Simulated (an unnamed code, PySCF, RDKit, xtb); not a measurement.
# Which structure has the formula [CH5B3]+?, part 2 of 2

Task: start from the formula [CH5B3]+ (charge +1, odd number of electrons), draw up candidate structures, narrow them down in stages, and characterise the one that lies lowest at 400 K.

xtb, the unnamed code and PySCF; isolated molecules. The steps go on from the part before.

### 11 c827a at CCSD(T)/def2-SVP

Contents of input.yaml:

```yaml
basis:
  gaussian: {orbitals: def2-SVP}
crystal:
  periodic: [false, false, false]
  atoms:
    - symbol: C
      position_ang: [0.175941, -2.755287, 2.061118]
    - symbol: B
      position_ang: [-1.652444, 1.075095, 2.407916]
    - symbol: B
      position_ang: [-1.538414, -0.230602, 1.524535]
    - symbol: B
      position_ang: [-0.636702, -1.529197, 1.825088]
    - symbol: H
      position_ang: [-2.199170, -0.247370, 0.519858]
    - symbol: H
      position_ang: [-1.759913, 2.060000, 3.042668]
    - symbol: H
      position_ang: [1.221574, -2.619663, 1.741588]
    - symbol: H
      position_ang: [0.175167, -3.037344, 3.126170]
    - symbol: H
      position_ang: [-0.245494, -3.599617, 1.490346]
correlation: {method: ccsd_t, frozen_orbitals: {C: 1, H: 0, B: 1}}
scf: {omitted_lower_state_checks: [cluster_reference]}
total_charge: 1
magnetization: {spin_polarized: true, initial_magnetization: 1}
```

On the command line:

```console
$ dft run input.yaml --threads 1 --pin off --max-ram 2610MiB --events-out events.jsonl --progress --plain --runs-dir runs
```

What it wrote (excerpt; [...] marks lines left out):

```text
Warning: RAYON_NUM_THREADS=1 ignored (pool sized by the plan → 1); use --threads N
Functional definition: HF
  name "HF"
[...]
840 factors; integrals over basis functions are off by at most 1.1e-3 eV
[...]
mean field -3112.67919589 eV, -114.3888505993 hartree, gradient 2.1e-6 eV, S^2 0.754495; 0 other end points of the search recorded, 0 dependent functions left out
4 core orbitals not correlated: weight in the atoms' cores, before any rotation towards them, 1.000 or more for the frozen orbitals, at most 0.000 for the correlated occupied ones
reference -3112.67919589 eV, -114.3888505993 hartree; 9, 8 occupied and 68, 69 virtual orbitals, 840 factors
second order -9.14483248 eV of doubles, -0.00000000 eV of singles
cycle   1  -10.18075165 eV  change    -1.0e0 eV  update   8.3e-2
[...]
cycle  11  -10.58925754 eV  change   -3.2e-6 eV  update   1.3e-5
perturbative correction -0.34645003 eV, -0.0127318037 hartree
Total energy: -3123.61490346 eV, -114.7907304400 hartree
Checks for a lower state left out: cluster_reference
```

Wall time 19 s (1 thread of Arm Neoverse N1, shared host).

### 12 Free energies and the winner

Energies in kcal/mol from c283b; G adds the thermal terms to the CCSD(T)/def2-SVP + MP2/def2-TZVPP - MP2/def2-SVP energy. The columns left of the relaxed level are at the tight-binding geometries.

```
label                       SMILES     spin  GFN2-xTB  HF/STO-3G  r2SCAN-D4/def2-SVP  B3LYP/6-31G*  HF/def2-SVP  MP2/def2-SVP  CCSD(T)/def2-SVP + MP2/def2-TZVPP - MP2/def2-SVP    G  share at equilibrium     T1
c283b  [H]1[BH]2[CH]3[BH][BH]123 ‡  doublet       0.0        0.0                 0.0           0.0          0.0           0.0                                               0.0  0.0                97.0 %  0.017
c827a                   [BH+]B[B]C  doublet       8.2      -23.5                 8.8           1.1         -3.3          12.1                                               6.7  2.8                 2.9 %  0.016
c583b      [BH]1[BH]2[CH2][BH]12 ‡  doublet       4.4       20.5                14.4           6.2         13.4           9.0                                               7.1  5.6                 0.1 %  0.019
```

‡ marks the bonded skeleton alone, with all bonds drawn single: no Lewis structure was assigned that passes a check against the bond lengths.

Lowest found: c283b, `[H]1[BH]2[CH]3[BH][BH]123` ‡, a doublet of point group C1. Bond lengths: C1–B2 1.630 Å, C1–B3 1.503 Å, B2–B3 1.738 Å, C1–B4 1.472 Å, B2–H5 1.180 Å, B3–H6 1.177 Å, B3–H7 1.321 Å, C1–H8 1.096 Å, B4–H9 1.174 Å. Some angles: C1–B2–B3 52.9°, B2–C1–B3 67.3°, B2–C1–B4 72.8°, B3–C1–B4 111.1°, C1–B3–B2 59.8°, C1–B2–H5 148.1°, B3–B2–H5 147.9°, B2–C1–H8 136.1°, B3–C1–H8 125.2°, B4–C1–H8 122.7°. H7 bridges B3 and B2 (1.321 and 1.342 Å).

```xyz
9

C     0.1950   -0.5514    0.2862
B    -1.1614   -0.2555    1.1400
B     0.4603    0.2183    1.5500
B    -0.4282   -1.8526    0.5798
H    -2.3109    0.0131    1.1342
H     1.2623    0.9105    2.0633
H    -0.6207    0.1339    2.3044
H     0.5762   -0.2877   -0.7065
H    -0.7411   -2.9843    0.5907
```

‡ marks the bonded skeleton alone, with all bonds drawn single: no Lewis structure was assigned that passes a check against the bond lengths.

### 13 Density, orbitals and dipole (PBE0/def2-TZVPD)

Contents of input.yaml:

```yaml
crystal:
  periodic: [false, false, false]
  atoms:
    - {symbol: C, position_ang: [0.194998, -0.551437, 0.286178]}
    - {symbol: B, position_ang: [-1.161384, -0.255474, 1.139979]}
    - {symbol: B, position_ang: [0.460260, 0.218329, 1.550031]}
    - {symbol: B, position_ang: [-0.428177, -1.852620, 0.579788]}
    - {symbol: H, position_ang: [-2.310903, 0.013076, 1.134244]}
    - {symbol: H, position_ang: [1.262334, 0.910481, 2.063300]}
    - {symbol: H, position_ang: [-0.620659, 0.133858, 2.304425]}
    - {symbol: H, position_ang: [0.576182, -0.287666, -0.706526]}
    - {symbol: H, position_ang: [-0.741056, -2.984345, 0.590668]}
basis:
  gaussian: {orbitals: def2-TZVPD}
output: {forces: true, orbitals: {seedname: orbitals}}
magnetization: {spin_polarized: true, initial_magnetization: 1}
total_charge: 1
hamiltonian: {xc: {name: PBE0}}
```

On the command line:

```console
$ dft run input.yaml --threads 1 --pin off --max-ram 2610MiB --events-out events.jsonl --progress --plain --runs-dir runs
```

What it wrote (excerpt; [...] marks lines left out):

```text
Warning: RAYON_NUM_THREADS=1 ignored (pool sized by the plan → 1); use --threads N
Functional definition: PBE0
  name "PBE0"
[...]
924 factors; their error is unknown
[...]
mean field -3133.45275242 eV, -115.1522647210 hartree, gradient 5.6e-5 eV, S^2 0.755896; 0 other end points of the search recorded, 0 dependent functions left out
[...]
reference -3133.45278400 eV, -115.1522658813 hartree; 13, 12 occupied and 180, 181 virtual orbitals, 924 factors
[...]
Atom 4 at    -2.310903     0.013076     1.134244 Å, force    -0.012665    -0.028416     0.014669 eV/Å
Atom 5 at     1.262334     0.910481     2.063300 Å, force     0.015531    -0.011263     0.013813 eV/Å
Atom 6 at    -0.620659     0.133858     2.304425 Å, force    -0.058425     0.020849     0.081768 eV/Å
Atom 7 at     0.576182    -0.287666    -0.706526 Å, force    -0.027373    -0.048077     0.092604 eV/Å
Atom 8 at    -0.741056    -2.984345     0.590668 Å, force    -0.001348    -0.015392     0.002350 eV/Å
Dipole moment:    -0.004258    -0.051861     0.076104 e Å
```

It took 19 s on 1 thread of Arm Neoverse N1, shared host.

### 14 Frequencies after a tight-binding relaxation (GFN2-xTB)

Contents of start.xyz:

```xyz
9
c283b
C      0.194998    -0.551437     0.286178
B     -1.161384    -0.255474     1.139979
B      0.460260     0.218329     1.550031
B     -0.428177    -1.852620     0.579788
H     -2.310903     0.013076     1.134244
H      1.262334     0.910481     2.063300
H     -0.620659     0.133858     2.304425
H      0.576182    -0.287666    -0.706526
H     -0.741056    -2.984345     0.590668
```

On the command line:

```console
$ xtb start.xyz --gfn 2 --ohess tight --chrg 1 --uhf 1
```

What it wrote (excerpt; [...] marks lines left out):

```text
[...]
         ::                     SUMMARY                     ::
         :::::::::::::::::::::::::::::::::::::::::::::::::::::
         :: total energy              -7.834092396599 Eh    ::
         :: gradient norm              0.000070990804 Eh/a0 ::
         :: HOMO-LUMO gap              2.827320651602 eV    ::
         ::.................................................::
         :: SCC energy                -7.958050414988 Eh    ::
         :: -> isotropic ES            0.137992387286 Eh    ::
         :: -> anisotropic ES         -0.010786205048 Eh    ::
         :: -> anisotropic XC          0.003461443875 Eh    ::
         :: -> dispersion             -0.002626350072 Eh    ::
         :: repulsion energy           0.123958018389 Eh    ::
         :: add. restraining           0.000000000000 Eh    ::
         :: total charge               1.000000000000 e     ::
         :::::::::::::::::::::::::::::::::::::::::::::::::::::
[...]
          | TOTAL ENERGY               -7.834092396596 Eh   |
          | TOTAL ENTHALPY             -7.770921350087 Eh   |
          | TOTAL FREE ENERGY          -7.802976207240 Eh   |
          | GRADIENT NORM               0.000070934325 Eh/α |
[...]
```

### 15 Electronic excitations (TD-B3LYP/def2-SVPD)

Contents of mol.xyz:

```xyz
9

C      0.194998    -0.551437     0.286178
B     -1.161384    -0.255474     1.139979
B      0.460260     0.218329     1.550031
B     -0.428177    -1.852620     0.579788
H     -2.310903     0.013076     1.134244
H      1.262334     0.910481     2.063300
H     -0.620659     0.133858     2.304425
H      0.576182    -0.287666    -0.706526
H     -0.741056    -2.984345     0.590668
```

Contents of job.py:

```python
# CH5B3
from pyscf import gto, dft, tdscf

mol = gto.M(
    atom='mol.xyz',
    basis='def2-svpd',
    spin=1,
    max_memory=1860,
    verbose=3,
    charge=1,
)

ks = dft.UKS(mol)
ks.xc = 'b3lyp'
ks = ks.density_fit(auxbasis='def2-universal-jkfit')
ks.max_cycle = 100
ks.grids.level = 2
ks.kernel()
if not ks.converged:
    ks = ks.newton().run(ks.mo_coeff, ks.mo_occ)

e_final = ks.e_tot
print(f'total energy: {e_final:.8f} hartree')

td = ks.TDA()
td.nstates = 5
td.kernel()
td.analyze()
roots = td.e * 27.211386
osc = td.oscillator_strength()
print('state   eV      nm      f')
for i, (w, f) in enumerate(zip(roots, osc), 1):
    print('%3d %9.4f %8.1f %9.5f' % (i, w, 1239.842 / w, f))
```

On the command line:

```console
$ OMP_NUM_THREADS=1 python job.py
```

What it wrote:

```text
WARN: HOMO -0.240612089481291 >= LUMO -0.24061208948129

converged SCF energy = -115.20327365916  <S^2> = 0.75403258  2S+1 = 2.0040285
total energy: -115.20327366 hartree
Excitation energies (eV)
[3.21349994 3.8360877  4.46567439 4.56079996 4.96217307]

** Excitation energies and oscillator strengths **
state   eV      nm      f
  1    3.2135    385.8   0.00160
  2    3.8361    323.2   0.00839
  3    4.4657    277.6   0.01505
  4    4.5608    271.8   0.00700
  5    4.9622    249.9   0.00292
```

The roots found:

| excited state | energy (eV) | strength |
| --- | --- | --- |
| 1 | 3.213 | 0.0016 |
| 2 | 3.836 | 0.0084 |
| 3 | 4.466 | 0.0150 |
| 4 | 4.561 | 0.0070 |
| 5 | 4.962 | 0.0029 |

### 16 One electron fewer at the same geometry (PBE0/def2-TZVPD)

Changes to input.yaml since step 13:

```diff
@@ -13,6 +13,9 @@
 basis:
-  gaussian: {orbitals: def2-TZVPD}
-output: {forces: true, orbitals: {seedname: orbitals}}
-magnetization: {spin_polarized: true, initial_magnetization: 1}
-total_charge: 1
-hamiltonian: {xc: {name: PBE0}}
+  gaussian:
+    orbitals: def2-TZVPD
+total_charge: 2
+magnetization:
+  spin_polarized: false
+  initial_magnetization: 0
+hamiltonian:
+  xc: {name: PBE0}
```

On the command line:

```console
$ dft run input.yaml --threads 1 --pin off --max-ram 2610MiB --events-out events.jsonl --progress --plain --runs-dir runs
```

What it wrote (excerpt; [...] marks lines left out):

```text
Warning: RAYON_NUM_THREADS=1 ignored (pool sized by the plan → 1); use --threads N
[... 2 set-up lines as earlier in the session ...]
[...]
924 factors; their error is unknown
[...]
mean field -3117.49980110 eV, -114.5660045733 hartree, gradient 3.0e-5 eV, S^2 0.000000; 0 other end points of the search recorded, 0 dependent functions left out
reference -3117.49983100 eV, -114.5660056720 hartree; 12, 12 occupied and 181, 181 virtual orbitals, 924 factors
Total energy: -3117.49983100 eV, -114.5660056720 hartree
```

Run time: 9.3 s. Hardware: 1 thread of Arm Neoverse N1, shared host.

Difference from the parent: 15.95 eV. Only this spin of the product was run; a higher spin can lie lower.

### 17 One electron more at the same geometry (PBE0/def2-TZVPD)

Contents of input.yaml:

```yaml
crystal:
  periodic: [false, false, false]
  atoms:
    - symbol: C
      position_ang: [0.194998, -0.551437, 0.286178]
    - symbol: B
      position_ang: [-1.161384, -0.255474, 1.139979]
    - symbol: B
      position_ang: [0.460260, 0.218329, 1.550031]
    - symbol: B
      position_ang: [-0.428177, -1.852620, 0.579788]
    - symbol: H
      position_ang: [-2.310903, 0.013076, 1.134244]
    - symbol: H
      position_ang: [1.262334, 0.910481, 2.063300]
    - symbol: H
      position_ang: [-0.620659, 0.133858, 2.304425]
    - symbol: H
      position_ang: [0.576182, -0.287666, -0.706526]
    - symbol: H
      position_ang: [-0.741056, -2.984345, 0.590668]
basis:
  gaussian: {orbitals: def2-TZVPD}
hamiltonian: {xc: pbe0}
scf: {lower_state_search: "off"}
```

On the command line:

```console
$ dft run input.yaml --threads 1 --pin off --max-ram 2610MiB --events-out events.jsonl --progress --plain --runs-dir runs
```

What it wrote (excerpt; [...] marks lines left out):

```text
Warning: RAYON_NUM_THREADS=1 ignored (pool sized by the plan → 1); use --threads N
[... 2 set-up lines as earlier in the session ...]
[...]
924 factors; their error is unknown
[...]
mean field -3141.46253048 eV, -115.4466186355 hartree, gradient 2.5e-6 eV, S^2 0.000000; 0 other end points of the search recorded, 0 dependent functions left out
reference -3141.46256778 eV, -115.4466200062 hartree; 13, 13 occupied and 180, 180 virtual orbitals, 924 factors
Total energy: -3141.46256778 eV, -115.4466200062 hartree
Checks for a lower state left out: stability, starts, cluster_reference, orbital_swaps, neighbouring_geometries, increment
```

Run time: 6 s. Hardware: 1 thread of Arm Neoverse N1, shared host.

Parent less the species with the added electron: 8.01 eV.

### 18 The quartet at the same geometry (PBE0/def2-TZVPD)

Contents of input.yaml:

```yaml
crystal:
  periodic: [false, false, false]
  atoms:
    - {symbol: C, position_ang: [0.194998, -0.551437, 0.286178]}
    - {symbol: B, position_ang: [-1.161384, -0.255474, 1.139979]}
    - {symbol: B, position_ang: [0.460260, 0.218329, 1.550031]}
    - {symbol: B, position_ang: [-0.428177, -1.852620, 0.579788]}
    - {symbol: H, position_ang: [-2.310903, 0.013076, 1.134244]}
    - {symbol: H, position_ang: [1.262334, 0.910481, 2.063300]}
    - {symbol: H, position_ang: [-0.620659, 0.133858, 2.304425]}
    - {symbol: H, position_ang: [0.576182, -0.287666, -0.706526]}
    - {symbol: H, position_ang: [-0.741056, -2.984345, 0.590668]}
basis:
  gaussian:
    orbitals: def2-TZVPD
hamiltonian:
  xc: pbe0
total_charge: 1
magnetization:
  spin_polarized: true
  initial_magnetization: 3
```

On the command line:

```console
$ dft run input.yaml --threads 1 --pin off --max-ram 2610MiB --events-out events.jsonl --progress --plain --runs-dir runs
```

What it wrote (excerpt; [...] marks lines left out):

```text
Warning: RAYON_NUM_THREADS=1 ignored (pool sized by the plan → 1); use --threads N
[... 2 set-up lines as earlier in the session ...]
[...]
924 factors; their error is unknown
[...]
mean field -3127.87087782 eV, -114.9471346128 hartree, gradient 2.3e-5 eV, S^2 3.760550; 2 other end points of the search recorded, 0 dependent functions left out
reference -3127.87091537 eV, -114.9471359929 hartree; 14, 11 occupied and 179, 182 virtual orbitals, 924 factors
Total energy: -3127.87091537 eV, -114.9471359929 hartree
```

Run time: 29 s. Hardware: 1 thread of Arm Neoverse N1, shared host.

It lies 5.58 eV above the doublet.

### 19 Stability of the SCF solution (PBE0/def2-SVP)

Contents of run.py:

```python
# CH5B3
from pyscf import gto, dft

mol = gto.M(
    atom=[
    ('C', (0.194998, -0.551437, 0.286178)),
    ('B', (-1.161384, -0.255474, 1.139979)),
    ('B', (0.460260, 0.218329, 1.550031)),
    ('B', (-0.428177, -1.852620, 0.579788)),
    ('H', (-2.310903, 0.013076, 1.134244)),
    ('H', (1.262334, 0.910481, 2.063300)),
    ('H', (-0.620659, 0.133858, 2.304425)),
    ('H', (0.576182, -0.287666, -0.706526)),
    ('H', (-0.741056, -2.984345, 0.590668)),
],
    max_memory=1860,
    basis='def2-svp',
    verbose=3,
    charge=1,
    spin=1,
)

ks = dft.UKS(mol)
ks.xc = 'pbe0'
ks = ks.density_fit(auxbasis='def2-universal-jkfit')
ks.max_cycle = 100
ks.grids.level = 3
ks.kernel()
if not ks.converged:
    ks = ks.newton().run(ks.mo_coeff, ks.mo_occ)

e_tot = ks.e_tot
print('Final energy', e_tot)
mo_i, mo_e, stable_i, stable_e = ks.stability(internal=True, external=True, return_status=True)
print('stable: internal', stable_i, 'external', stable_e)
```

On the command line:

```console
$ OMP_NUM_THREADS=1 python run.py
```

What it wrote:

```text
WARN: HOMO -0.240041824005214 >= LUMO -0.240041824005213

converged SCF energy = -115.030490152948  <S^2> = 0.75541531  2S+1 = 2.005408
Final energy -115.03049015294809
<class 'pyscf.df.df_jk.DFUKS'> wavefunction is stable in the internal stability analysis
<class 'pyscf.df.df_jk.DFUKS'> wavefunction is stable in the real -> complex stability analysis
<class 'pyscf.df.df_jk.DFUKS'> wavefunction has an UHF/UKS -> GHF/GKS instability
stable: internal True external False
```

The stability test raises a flag; for an open shell a flag towards a general spinor solution can be the free rotation of the spin.

### 20 What came out

What follows sums up all 2 parts.

```
                                                    quantity                                                                     value
                                      lowest structure found                                             hydrogen-bridged, doublet, C1
                                               next finalist                             [BH+]B[B]C, doublet, 2.8 kcal/mol higher in G
                   share at equilibrium, among the finalists                                                                    97.0 %
                                                      funnel  40 starts, 22 minima at GFN2-xTB, 16 screening runs, 6 relaxed, 3 ranked
     harmonic wavenumbers, lowest and highest (B3LYP/6-31G*)                                                         241 and 3110 cm⁻¹
                         rotational constants, same geometry                                               0.5286, 0.3203, 0.2477 cm⁻¹
        HOMO energy (highest over α and β) (PBE0/def2-TZVPD)                                                                 -13.63 eV
         LUMO energy (lowest over α and β) (PBE0/def2-TZVPD)                                                                 -10.05 eV
                      lowest excitation (TD-B3LYP/def2-SVPD)                                                       3.21 eV (f = 0.002)
                strongest of the states computed, same level                                                       4.47 eV (f = 0.015)
vertical ionisation energy (to the singlet ion of charge +2)                                                                  15.95 eV
              vertical recombination energy (electron added)                                                                   8.01 eV
                               vertical quartet less doublet                                                                  +5.58 eV
```

In words: The search ends on a hydrogen-bridged structure, in which H7 bridges B3 and B2 (1.321 and 1.342 Å). The margin, 2.8 kcal/mol, is modest. r2SCAN-D4/def2-SVP, B3LYP/6-31G* and MP2/def2-SVP already put its bonding pattern lowest among the structures in one piece; GFN2-xTB and HF/STO-3G favour the doublet [BH+][C](B)B (c710, not a finalist); HF/def2-SVP favours the doublet [BH+]B[B]C. 3 minima inside the window were never screened. The stability test raises a flag; for an open shell a flag towards a general spinor solution can be the free rotation of the spin. The search is not exhaustive (a finite list of starts, one conformer a finalist), so a lower isomer can't be ruled out. Patterns outside the rules of the enumeration were met only by chance.
